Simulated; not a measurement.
# YLu5Cu6Pb6Se18: the cost of one run

Program: an electronic-structure code. Level of theory: DFT PBEsol, scalar-relativistic, plane waves, PAW. These are calculated values, not measurements.

1 further run of the same task is left out (it didn't finish).

## 1. The starting structure

The cell holds 36 atoms (Cu6Lu5Pb6Se18Y): a = 8.948 Å, b = 8.948 Å, c = 10.278 Å, α = 90.00°, β = 90.00°, γ = 96.69°.

The coordinates of this cell stand in the input of its own run.

The host was relaxed before at PBEsol: a = 3.958 Å, b = 13.367 Å, c = 10.248 Å, α = 90.00°, β = 90.00°, γ = 90.00° (conventional cell), 22.592 Å³/atom.

Earlier runs gave the end members, each relaxed in this structure and run in this supercell:

```csv
all sites taken by,free energy (eV),volume (Å³/atom),gap on the mesh (eV)
Lu,-295402.007,22.592,0.94
Y,-230505.199,23.252,1.12
```

## 2. 5 Lu, 1 Y, cell and atoms relaxed

Contents of input.yaml:

```yaml
crystal:
  lattice:
    - [-5.9471147154, -6.6852457557, 0.0]
    - [-5.9471147154, 6.6852457557, 0.0]
    - [0.0, 0.0, -10.2778952445]
  atoms:
    - { symbol: Cu, position: [0.9659154644, 0.0322715263, 0.7564783645] }
    - { symbol: Cu, position: [0.6338705082, 0.6964232156, 0.7533645863] }
    - { symbol: Cu, position: [0.3037869242, 0.3648100122, 0.7577791124] }
    - { symbol: Cu, position: [0.0298242079, 0.9640128835, 0.2577640868] }
    - { symbol: Cu, position: [0.6983527055, 0.633558367, 0.2565381427] }
    - { symbol: Cu, position: [0.3667007255, 0.3032726727, 0.2592039017] }
    - { symbol: Lu, position: [0.5017091337, 0.4999266707, 0.5080576216] }
    - { symbol: Lu, position: [0.167018115, 0.1661276039, 0.504921278] }
    - { symbol: Lu, position: [0.8332308468, 0.8298272585, 0.5092904519] }
    - { symbol: Lu, position: [0.4992500751, 0.4946428015, 0.0054710843] }
    - { symbol: "Y", position: [0.1649944046, 0.1653466695, 0.0091201091] }
    - { symbol: Lu, position: [0.8378113385, 0.8308362752, 0.0055671033] }
    - { symbol: Pb, position: [0.260460231, 0.7443698562, 0.7585120369] }
    - { symbol: Pb, position: [0.9258268808, 0.4061870699, 0.7581262312] }
    - { symbol: Pb, position: [0.5935605387, 0.075834281, 0.7562786981] }
    - { symbol: Pb, position: [0.7448453181, 0.2620816559, 0.2584289392] }
    - { symbol: Pb, position: [0.4097113487, 0.9249442158, 0.2596107214] }
    - { symbol: Pb, position: [0.0722025981, 0.5913559275, 0.2571226967] }
    - { symbol: Se, position: [0.14072254, 0.8600265641, 0.4474718091] }
    - { symbol: Se, position: [0.8044748588, 0.5240830731, 0.4492364137] }
    - { symbol: Se, position: [0.4747312046, 0.1926766057, 0.445558772] }
    - { symbol: Se, position: [0.1412467783, 0.857217916, 0.0659270835] }
    - { symbol: Se, position: [0.8095081914, 0.5257329526, 0.0663708817] }
    - { symbol: Se, position: [0.4743958359, 0.1931425967, 0.0647146423] }
    - { symbol: Se, position: [0.4213058998, 0.5754120185, 0.2540388804] }
    - { symbol: Se, position: [0.0864257745, 0.2483727873, 0.258781963] }
    - { symbol: Se, position: [0.7515909145, 0.9100434924, 0.253315211] }
    - { symbol: Se, position: [0.5792584369, 0.4231167378, 0.756261852] }
    - { symbol: Se, position: [0.2439539122, 0.0874162396, 0.7551281032] }
    - { symbol: Se, position: [0.913805707, 0.7587336625, 0.7605277351] }
    - { symbol: Se, position: [0.8611422738, 0.1420509746, 0.5661193951] }
    - { symbol: Se, position: [0.527264785, 0.8098684114, 0.5667880544] }
    - { symbol: Se, position: [0.1937134749, 0.4733048738, 0.5648913798] }
    - { symbol: Se, position: [0.8582077665, 0.138502167, 0.9462316988] }
    - { symbol: Se, position: [0.525912702, 0.8076133623, 0.9472235771] }
    - { symbol: Se, position: [0.1911457474, 0.4774150901, 0.946962966] }
basis:
  ecutwfc: 420
kpoints:
  mp_grid: { grid: [2, 2, 2] }
hamiltonian:
  xc: pbesol
scf:
  occupations: { method: gaussian, width: 0.02 }
output:
  forces: true
  stress: true
  eigenvalues: true
  write_density: true
  write_potential: true
  elf: true
  volumetric_format: npy
relax:
  adjacent_minimum: "off"
  f_tol: 0.03
  max_steps: 45
  cell: { stress_tol: 0.2 }
```

On the command line:

```
> dft run input.yaml --threads 8 --pin off --max-ram 14336MiB --backend cpu --events-out ev --progress --plain --runs-dir out
```

What time and memory should one allow on 8 threads of Arm Neoverse V2, shared host?

About 3.9 min, with a peak of 9.4 GiB.
